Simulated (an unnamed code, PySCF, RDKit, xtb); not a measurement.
# HfH3BrO3: which of the isomers drawn lies lowest?, part 2 of 2

A sample of isomers of HfH3BrO3 is drawn. Aim: find which of them has the lowest free energy at 298.15 K, then its properties. The sample is small against all isomers, and the most stable one of this formula need not be in it. One structure proposed beforehand is put among the starts (marked given), to see whether the search confirms or beats it.

xtb, the unnamed code and PySCF; isolated molecules.

### Step 11. c995 at CCSD(T)/def2-SVP

input.yaml

```yaml
crystal:
  periodic: [false, false, false]
  atoms:
    - {symbol: Br, position_ang: [1.932893, -1.140043, -1.648824]}
    - {symbol: Hf, position_ang: [0.132426, 0.148263, 0.068952]}
    - {symbol: O, position_ang: [1.425759, 0.524832, 1.438980]}
    - {symbol: O, position_ang: [-0.484753, -1.432100, -1.183868]}
    - {symbol: O, position_ang: [-1.415986, 1.272028, 0.199145]}
    - {symbol: H, position_ang: [2.114022, 0.509860, 2.100628]}
    - {symbol: H, position_ang: [-0.760301, -1.506434, -2.106298]}
    - {symbol: H, position_ang: [-2.026038, 1.976806, 0.407857]}
basis:
  gaussian:
    orbitals: def2-SVP
magnetization:
  spin_polarized: true
  initial_magnetization: 2
correlation:
  method: ccsd_t
  frozen_orbitals: {H: 0, O: 1, Br: 9, Hf: 0}
scf:
  omitted_lower_state_checks: [cluster_reference]
```

Run with:

```sh
$ dft run input.yaml --threads 2 --pin off --max-ram 5220MiB --events-out events.jsonl --progress --plain --runs-dir runs
```

Log (excerpt; [...] marks lines left out):

```text
Warning: RAYON_NUM_THREADS=2 ignored (pool sized by the plan → 2); use --threads N
Functional definition: HF
  name "HF"
[...]
1175 factors; integrals over basis functions are off by at most 8.7e-4 eV
[...]
mean field -77440.01004778 eV, -2845.8678785319 hartree, gradient 2.4e-6 eV, S^2 2.030798; 5 other end points of the search recorded, 0 dependent functions left out
12 core orbitals not correlated: weight in the atoms' cores, before any rotation towards them, 1.000 or more for the frozen orbitals, at most 0.000 for the correlated occupied ones
reference -77440.01004778 eV, -2845.8678785319 hartree; 26, 24 occupied and 83, 85 virtual orbitals, 1175 factors
second order -27.24159324 eV of doubles, -0.00000000 eV of singles
cycle   1  -26.80855237 eV  change    4.3e-1 eV  update   1.4e-1
[...]
cycle  14  -27.66857062 eV  change   -1.9e-5 eV  update   4.0e-5
perturbative correction -0.72159629 eV, -0.0265181744 hartree
Total energy: -77468.40021469 eV, -2846.9111979222 hartree
Checks for a lower state left out: cluster_reference
```

Wall time 3.9 min (2 threads of Arm Neoverse V1, shared host); peak memory 2.1 GiB.

### Step 12. Free energies and the winner

Energies in kcal/mol from c509; G adds the thermal terms to the CCSD(T)/def2-SVP + MP2/def2-TZVPP - MP2/def2-SVP energy. The columns left of the relaxed level are at the tight-binding geometries.

```
label                      SMILES     spin  r2SCAN-D4/def2-SVP  PBE0-D4/def2-SVP  HF/def2-SVP  MP2/def2-SVP  CCSD(T)/def2-SVP + MP2/def2-TZVPP - MP2/def2-SVP      G  share at equilibrium     T1
 c509  [OH][Hf]([OH])([OH])[Br] ‡  singlet                 0.0               0.0          0.0           0.0                                               0.0    0.0               100.0 %  0.014
 c995  [OH][Hf]([OH])([OH])[Br] ‡  triplet               108.7              98.4         99.0         109.9                                             106.9  106.4               < 0.1 %  0.018
```

‡ marks the bonded skeleton alone, with all bonds drawn single: no Lewis structure was assigned that passes a check against the bond lengths.

Lowest found: c509, `[OH][Hf]([OH])([OH])[Br]` ‡, a singlet. Bond lengths: Br1–Hf2 2.540 Å, Hf2–O3 1.914 Å, Hf2–O4 1.914 Å, Hf2–O5 1.914 Å, O3–H6 0.954 Å, O4–H7 0.954 Å, O5–H8 0.954 Å. Angles: Br1–Hf2–O3 109.0°, Br1–Hf2–O4 108.9°, Br1–Hf2–O5 109.0°, O3–Hf2–O4 110.0°, O3–Hf2–O5 110.0°, O4–Hf2–O5 110.0°, Hf2–O3–H6 174.5°, Hf2–O4–H7 174.2°, Hf2–O5–H8 174.2°.

```xyz
8

Br    1.7362    0.0655   -2.1134
Hf    0.0198   -0.0816   -0.2470
O     0.9182    0.0539    1.4379
O    -0.8891   -1.7618   -0.3695
O    -1.2320    1.3539   -0.4377
H     1.2829    0.1194    2.3173
H    -1.3893   -2.5743   -0.3499
H    -1.9059    2.0291   -0.4612
```

‡ marks the bonded skeleton alone, with all bonds drawn single: no Lewis structure was assigned that passes a check against the bond lengths.

### Step 13. Density, orbitals and dipole (PBE0/def2-TZVPD)

input.yaml

```yaml
crystal:
  periodic: [false, false, false]
  atoms:
    - {symbol: Br, position_ang: [1.736170, 0.065476, -2.113442]}
    - {symbol: Hf, position_ang: [0.019846, -0.081644, -0.246968]}
    - {symbol: O, position_ang: [0.918243, 0.053925, 1.437895]}
    - {symbol: O, position_ang: [-0.889085, -1.761844, -0.369502]}
    - {symbol: O, position_ang: [-1.232024, 1.353868, -0.437652]}
    - {symbol: H, position_ang: [1.282896, 0.119364, 2.317315]}
    - {symbol: H, position_ang: [-1.389301, -2.574252, -0.349914]}
    - {symbol: H, position_ang: [-1.905932, 2.029124, -0.461212]}
basis:
  gaussian: {orbitals: def2-TZVPD}
hamiltonian: {xc: {name: PBE0}}
output: {forces: true, orbitals: {seedname: orbitals}}
```

Run with:

```sh
$ dft run input.yaml --threads 2 --pin off --max-ram 5220MiB --events-out events.jsonl --progress --plain --runs-dir runs
```

Log (excerpt; [...] marks lines left out):

```text
Warning: RAYON_NUM_THREADS=2 ignored (pool sized by the plan → 2); use --threads N
[... 2 set-up lines as earlier in the session ...]
[...]
1616 factors; their error is unknown
[...]
mean field -77538.75928917 eV, -2849.4968462184 hartree, gradient 3.3e-5 eV, S^2 0.000000; 0 other end points of the search recorded, 0 dependent functions left out
[...]
reference -77538.75934272 eV, -2849.4968481864 hartree; 37, 37 occupied and 210, 210 virtual orbitals, 1616 factors
Total energy: -77538.75934272 eV, -2849.4968481864 hartree
Atom 0 at     1.736170     0.065476    -2.113442 Å, force    -0.012340    -0.000562     0.013684 eV/Å
Atom 1 at     0.019846    -0.081644    -0.246968 Å, force    -0.089812    -0.009941     0.096391 eV/Å
Atom 2 at     0.918243     0.053925     1.437895 Å, force     0.020008     0.003823     0.033564 eV/Å
Atom 3 at    -0.889085    -1.761844    -0.369502 Å, force    -0.017460    -0.033097    -0.002260 eV/Å
Atom 4 at    -1.232024     1.353868    -0.437652 Å, force    -0.026786     0.030020    -0.005336 eV/Å
Atom 5 at     1.282896     0.119364     2.317315 Å, force    -0.074778    -0.012157    -0.153120 eV/Å
Atom 6 at    -1.389301    -2.574252    -0.349914 Å, force     0.084281     0.147055     0.004703 eV/Å
Atom 7 at    -1.905932     2.029124    -0.461212 Å, force     0.116886    -0.125142     0.012375 eV/Å
Dipole moment:    -0.522694    -0.045409     0.566951 e Å
```

It took 15 s on 2 threads of Arm Neoverse V1, shared host; peak memory 0.83 GiB.

### Step 14. Electronic excitations (TD-PBE0/def2-SVPD)

An in-house driver calls PySCF's response routines at TD-PBE0/def2-SVPD; it has no typed input.

Log:

```text
coarse grid: 39128 points
cycle   1  E = -2848.5199182413  dE = -1.345e+01  |g| = 1.342e+00  |ddm| = 8.156e+00
cycle   2  E = -2848.0130530031  dE =  5.069e-01  |g| = 2.065e+00  |ddm| = 2.936e+00
cycle   3  E = -2848.9068944606  dE = -8.938e-01  |g| = 2.470e-01  |ddm| = 1.720e+00
cycle   4  E = -2848.9161775253  dE = -9.283e-03  |g| = 1.382e-01  |ddm| = 3.891e-01
cycle   5  E = -2848.9211677413  dE = -4.990e-03  |g| = 1.903e-02  |ddm| = 1.673e-01
cycle   6  E = -2848.9212383464  dE = -7.061e-05  |g| = 2.534e-03  |ddm| = 2.631e-02
cycle   7  E = -2848.9212394090  dE = -1.063e-06  |g| = 5.730e-04  |ddm| = 3.684e-03
final grid: 78192 points
cycle   8  E = -2848.9211431173  dE = -1.988e-07  |g| = 5.033e-04  |ddm| = 3.837e-03
cycle   9  E = -2848.9211430988  dE =  1.855e-08  |g| = 5.422e-04  |ddm| = 1.629e-03
cycle  10  E = -2848.9211431847  dE = -8.591e-08  |g| = 1.375e-04  |ddm| = 9.245e-04
cycle  11  E = -2848.9211431885  dE = -3.800e-09  |g| = 2.518e-05  |ddm| = 1.242e-04
cycle  12  E = -2848.9211431886  dE = -1.128e-10  |g| = 6.958e-06  |ddm| = 2.705e-05
converged SCF energy = -2848.9211431886

Static polarisability (au): isotropic 73.364, principal 68.643 68.672 82.776

Singlet excitations
state   eV       nm        f      main configurations
  1   6.5778    188.5   0.00000   H-1->L+1 0.35, H->L+2 0.35, H->L+1 0.15
  2   6.6343    186.9   0.00075   H-1->L+1 0.43, H->L+2 0.43
  3   6.6344    186.9   0.00069   H-1->L+2 0.43, H->L+1 0.43
  4   6.7034    185.0   0.02351   H->L 0.95
  5   6.7038    184.9   0.02353   H-1->L 0.95
  6   7.1626    173.1   0.13159   H-1->L+2 0.28, H->L+1 0.28, H->L+2 0.12
  7   7.1827    172.6   0.00344   H->L+3 0.94
  8   7.1828    172.6   0.00354   H-1->L+3 0.94

Triplet excitations (Tamm-Dancoff, eV): 6.1924 6.3619 6.3623
```

The roots found:

```
excited state  energy (eV)  strength
            1        6.578    0.0000
            2        6.634    0.0008
            3        6.634    0.0007
            4        6.703    0.0235
            5        6.704    0.0235
            6        7.163    0.1316
            7        7.183    0.0034
            8        7.183    0.0035
```

### Step 15. The cation at the same geometry (PBE0/def2-TZVPD)

input.yaml

```yaml
basis:
  gaussian:
    orbitals: def2-TZVPD
crystal:
  periodic: [false, false, false]
  atoms:
    - symbol: Br
      position_ang: [1.736170, 0.065476, -2.113442]
    - symbol: Hf
      position_ang: [0.019846, -0.081644, -0.246968]
    - symbol: O
      position_ang: [0.918243, 0.053925, 1.437895]
    - symbol: O
      position_ang: [-0.889085, -1.761844, -0.369502]
    - symbol: O
      position_ang: [-1.232024, 1.353868, -0.437652]
    - symbol: H
      position_ang: [1.282896, 0.119364, 2.317315]
    - symbol: H
      position_ang: [-1.389301, -2.574252, -0.349914]
    - symbol: H
      position_ang: [-1.905932, 2.029124, -0.461212]
total_charge: 1
magnetization:
  spin_polarized: true
  initial_magnetization: 1
hamiltonian:
  xc: {name: PBE0}
```

Run with:

```sh
$ dft run input.yaml --threads 2 --pin off --max-ram 5220MiB --events-out events.jsonl --progress --plain --runs-dir runs
```

Log:

```text
Warning: RAYON_NUM_THREADS=2 ignored (pool sized by the plan → 2); use --threads N
[... 2 set-up lines as earlier in the session ...]
  parameter a = 0.25
  parameter kappa = 0.804
  parameter beta = 0.06672455060314922
  exchange = (1 - a)*pbe_x(kappa = kappa, mu = beta*pi^2/3) + a*exact_x
  correlation = pbe_c(beta = beta)
1616 factors; their error is unknown
mean field evaluation 1: about -77499.3173 eV, gradient 9.4e1 eV
mean field evaluation 2: about -77267.4257 eV, gradient 2.3e2 eV
mean field evaluation 4: about -77527.5293 eV, gradient 1.1e1 eV
mean field evaluation 8: about -77528.1526 eV, gradient 7.9e-1 eV
mean field evaluation 16: about -77528.5017 eV, gradient 1.2e-2 eV
mean field evaluation 32: about -77528.5017 eV, gradient 3.4e-4 eV
mean field evaluation 64: about -77528.4845 eV, gradient 1.8e0 eV
```

It took 5.9 min on 2 threads of Arm Neoverse V1, shared host.

Time ran out before the run finished.

### Step 16. The anion at the same geometry (PBE0/def2-TZVPD)

input.yaml

```yaml
crystal:
  periodic: [false, false, false]
  atoms:
    - {symbol: Br, position_ang: [1.736170, 0.065476, -2.113442]}
    - {symbol: Hf, position_ang: [0.019846, -0.081644, -0.246968]}
    - {symbol: O, position_ang: [0.918243, 0.053925, 1.437895]}
    - {symbol: O, position_ang: [-0.889085, -1.761844, -0.369502]}
    - {symbol: O, position_ang: [-1.232024, 1.353868, -0.437652]}
    - {symbol: H, position_ang: [1.282896, 0.119364, 2.317315]}
    - {symbol: H, position_ang: [-1.389301, -2.574252, -0.349914]}
    - {symbol: H, position_ang: [-1.905932, 2.029124, -0.461212]}
basis:
  gaussian: {orbitals: def2-TZVPD}
total_charge: -1
magnetization: {spin_polarized: true, initial_magnetization: 1}
hamiltonian: {xc: pbe0}
scf: {lower_state_search: "off"}
```

Run with:

```sh
$ dft run input.yaml --threads 2 --pin off --max-ram 5220MiB --events-out events.jsonl --progress --plain --runs-dir runs
```

Log (excerpt; [...] marks lines left out):

```text
Warning: RAYON_NUM_THREADS=2 ignored (pool sized by the plan → 2); use --threads N
[... 2 set-up lines as earlier in the session ...]
[...]
1616 factors; their error is unknown
[...]
mean field -77538.32283593 eV, -2849.4808068576 hartree, gradient 5.5e-6 eV, S^2 0.750241; 0 other end points of the search recorded, 0 dependent functions left out
reference -77538.32287277 eV, -2849.4808082112 hartree; 38, 37 occupied and 209, 210 virtual orbitals, 1616 factors
Total energy: -77538.32287277 eV, -2849.4808082112 hartree
Checks for a lower state left out: stability, starts, cluster_reference, orbital_swaps, neighbouring_geometries, increment
```

Run time: 18 s. Hardware: 2 threads of Arm Neoverse V1, shared host; peak memory 0.92 GiB.

Parent less the species with the added electron: -0.44 eV. The extra electron isn't bound at this geometry, so the number measures the basis, not the molecule.

### Step 17. The triplet at the same geometry (PBE0/def2-TZVPD)

Changes to input.yaml since step 16:

```diff
@@ -12,6 +12,8 @@
 basis:
-  gaussian: {orbitals: def2-TZVPD}
-total_charge: -1
-magnetization: {spin_polarized: true, initial_magnetization: 1}
-hamiltonian: {xc: pbe0}
-scf: {lower_state_search: "off"}
+  gaussian:
+    orbitals: def2-TZVPD
+magnetization:
+  spin_polarized: true
+  initial_magnetization: 2
+hamiltonian:
+  xc: pbe0
```

Run with:

```sh
$ dft run input.yaml --threads 2 --pin off --max-ram 5220MiB --events-out events.jsonl --progress --plain --runs-dir runs
```

Log:

```text
Warning: RAYON_NUM_THREADS=2 ignored (pool sized by the plan → 2); use --threads N
[... 7 set-up lines as earlier in the session ...]
1616 factors; their error is unknown
mean field evaluation 1: about -77512.3246 eV, gradient 7.4e1 eV
mean field evaluation 2: about -77365.9343 eV, gradient 1.9e2 eV
mean field evaluation 4: about -77530.2765 eV, gradient 1.6e1 eV
mean field evaluation 8: about -77531.6288 eV, gradient 8.3e-1 eV
mean field evaluation 16: about -77532.1330 eV, gradient 9.2e-2 eV
mean field evaluation 32: about -77528.9245 eV, gradient 2.0e1 eV
mean field evaluation 64: about -77531.9224 eV, gradient 5.2e0 eV
mean field evaluation 96: about -77532.1335 eV, gradient 1.3e-2 eV
```

It took 5.9 min on 2 threads of Arm Neoverse V1, shared host.

Time ran out before the run finished.

### Step 18. Outcome

The summary covers parts 1 to 2.

```
                                           quantity                                                                   value
                             lowest structure found                                     [OH][Hf]([OH])([OH])[Br] ‡, singlet
                                      next finalist         [OH][Hf]([OH])([OH])[Br] ‡, triplet, 106.4 kcal/mol higher in G
          share at equilibrium, among the finalists                                                                 100.0 %
                                             funnel  10 starts, 5 minima at GFN2-xTB, 4 screening runs, 3 relaxed, 2 ranked
                    dipole moment (PBE0/def2-TZVPD)                                                                  3.71 D
                      HOMO energy (PBE0/def2-TZVPD)                                                                -8.07 eV
                      LUMO energy (PBE0/def2-TZVPD)                                                                -0.49 eV
                    HOMO–LUMO gap (PBE0/def2-TZVPD)                                                                 7.58 eV
              lowest excitation (TD-PBE0/def2-SVPD)                                                     6.58 eV (f = 0.000)
lowest triplet excitation, same level, Tamm-Dancoff                                                                 6.19 eV
                         vertical electron affinity                      -0.44 eV (unbound: the value depends on the basis)
```

**Reading.** `[OH][Hf]([OH])([OH])[Br]` ‡ comes out lowest. The margin of 106.4 kcal/mol over the next finalist is beyond the usual error of the last level; it says nothing of structures that weren't ranked. r2SCAN-D4/def2-SVP, PBE0-D4/def2-SVP, HF/def2-SVP and MP2/def2-SVP already put its bonding pattern lowest among the structures in one piece. Spin-orbit coupling, which matters for elements this heavy, is left out. The structure proposed beforehand is the winner. Lowest found is not proven lowest: the search is finite, and each finalist counts with one conformer. Only 1 drawn pattern was tried, so whole families of isomers are missing, and the result ranks this sample alone.

‡ marks the bonded skeleton alone, with all bonds drawn single: no Lewis structure was assigned that passes a check against the bond lengths.
